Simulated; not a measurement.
# GaC: one candidate structure

Where does GaC go from the start given, BeAu type (P2_13, No. 198)?

Program: an electronic-structure code. Level of theory: DFT PBE, scalar-relativistic, plane waves, PAW. These are calculated values, not measurements.

1 further run of the same task is left out (set aside as unsound or not needed).

**1. The system as given**

It takes space group P2_13 (No. 198, cubic). The conventional cell has a = 4.607 Å, b = 4.607 Å, c = 4.607 Å, α = 90.00°, β = 90.00°, γ = 90.00°. Ga (site symmetry 3) is surrounded by 7 C at 2.44 to 2.50 Å. C (site symmetry 3) is surrounded by 7 Ga at 2.44 to 2.50 Å.

Coordinates:

```cif
data_structure
_symmetry_space_group_name_H-M 'P2_13'
_symmetry_Int_Tables_number 198
_cell_length_a 4.6071
_cell_length_b 4.6071
_cell_length_c 4.6071
_cell_angle_alpha 90.000
_cell_angle_beta 90.000
_cell_angle_gamma 90.000
_cell_volume 97.79
loop_
_atom_site_label
_atom_site_type_symbol
_atom_site_symmetry_multiplicity
_atom_site_Wyckoff_symbol
_atom_site_fract_x
_atom_site_fract_y
_atom_site_fract_z
_atom_site_occupancy
Ga1 Ga 4 a 0.84400 0.84400 0.84400 1
C1 C 4 a 0.15000 0.15000 0.15000 1
```

**2. Probe: one point at the start**

Contents of input.yaml:

```yaml
crystal:
  lattice:
    - [4.607086889, 0.0, 0.0]
    - [0.0, 4.607086889, 0.0]
    - [0.0, 0.0, 4.607086889]
  atoms:
    - { symbol: Ga, position: [0.844, 0.844, 0.844] }
    - { symbol: Ga, position: [0.656, 0.156, 0.344] }
    - { symbol: Ga, position: [0.344, 0.656, 0.156] }
    - { symbol: Ga, position: [0.156, 0.344, 0.656] }
    - { symbol: C, position: [0.15, 0.15, 0.15] }
    - { symbol: C, position: [0.35, 0.85, 0.65] }
    - { symbol: C, position: [0.65, 0.35, 0.85] }
    - { symbol: C, position: [0.85, 0.65, 0.35] }
basis:
  ecutwfc: 420
kpoints:
  mp_grid: { grid: [4, 4, 4] }
hamiltonian:
  xc: pbe
scf:
  occupations: { method: gaussian, width: 0.1 }
  lower_state_search: "off"
output:
  forces: true
  stress: true
  eigenvalues: true
```

Started as:

```console
$ dft run input.yaml --threads 1 --pin off --max-ram 2560MiB --backend cpu --events-out ev --progress --plain --runs-dir out
```

The program printed, cut to the lines that bear on the results:

```text
Warning: RAYON_NUM_THREADS=1 ignored (pool sized by the plan → 1); use --threads N
[...]
Pseudopotentials: kind: paw
Pseudopotential: Ga, paw, valence charge 13, recommended cutoff 420 eV (normal), Ga.paw
Pseudopotential: C, paw, valence charge 4, recommended cutoff 420 eV (normal), C.paw
Functional definition: PBE
[...]
Crystal: 8 atoms, lattice volume = 97.787 Å³
Basis set: ecut = 420 eV, 1935 PW (Γ), exchange–correlation on 64×64×64 points (8 copies of the dense FFT grid, shifted against one another)
Bands: 42, of which v1, the nominal top of the filled ones, is band 34 counted from 1 (33 counted from 0)
Symmetry: 12 space group operations
Space group: P213 (ITA 198), of the structure as read, at distance tolerance 4.6e-5 Å
[...]
Entropy (-TS):   -0.023355 eV (-2.919 meV/atom)
Fermi energy:    10.395691 eV
[...]
--- Forces (eV/Å), atoms counted from 1 ---
  atom   1  Ga    -0.42977891    -0.42977891    -0.42977891
  atom   2  Ga     0.42977891     0.42977891    -0.42977891
  atom   3  Ga    -0.42977891     0.42977891     0.42977891
  atom   4  Ga     0.42977891    -0.42977891     0.42977891
  atom   5  C      0.29001307     0.29001307     0.29001307
  atom   6  C     -0.29001307    -0.29001307     0.29001307
  atom   7  C      0.29001307    -0.29001307    -0.29001307
  atom   8  C     -0.29001307     0.29001307    -0.29001307
[...]
--- Stress (GPa, compression-positive) ---
       -8.671428       0.000000      -0.000000
        0.000000      -8.671428      -0.000000
       -0.000000       0.000000      -8.671428
  P = ⅓ Tr σ = -8.6714 GPa (-86.714 kbar)
--- Band table (eV; the first three rows and the last of 11) ---
[...]
```

Wall time 2.8 s (1 thread of Intel Xeon Platinum 8488C (Sapphire Rapids), shared host); peak memory 0.34 GiB.

Read-out: pressure -8.7 GPa, largest force 0.74 eV/Å, gap on this mesh none (metal). With stress or forces this large, a rough relaxation on a coarse mesh goes ahead of the careful one.

(Continued in part 2 of 3.)
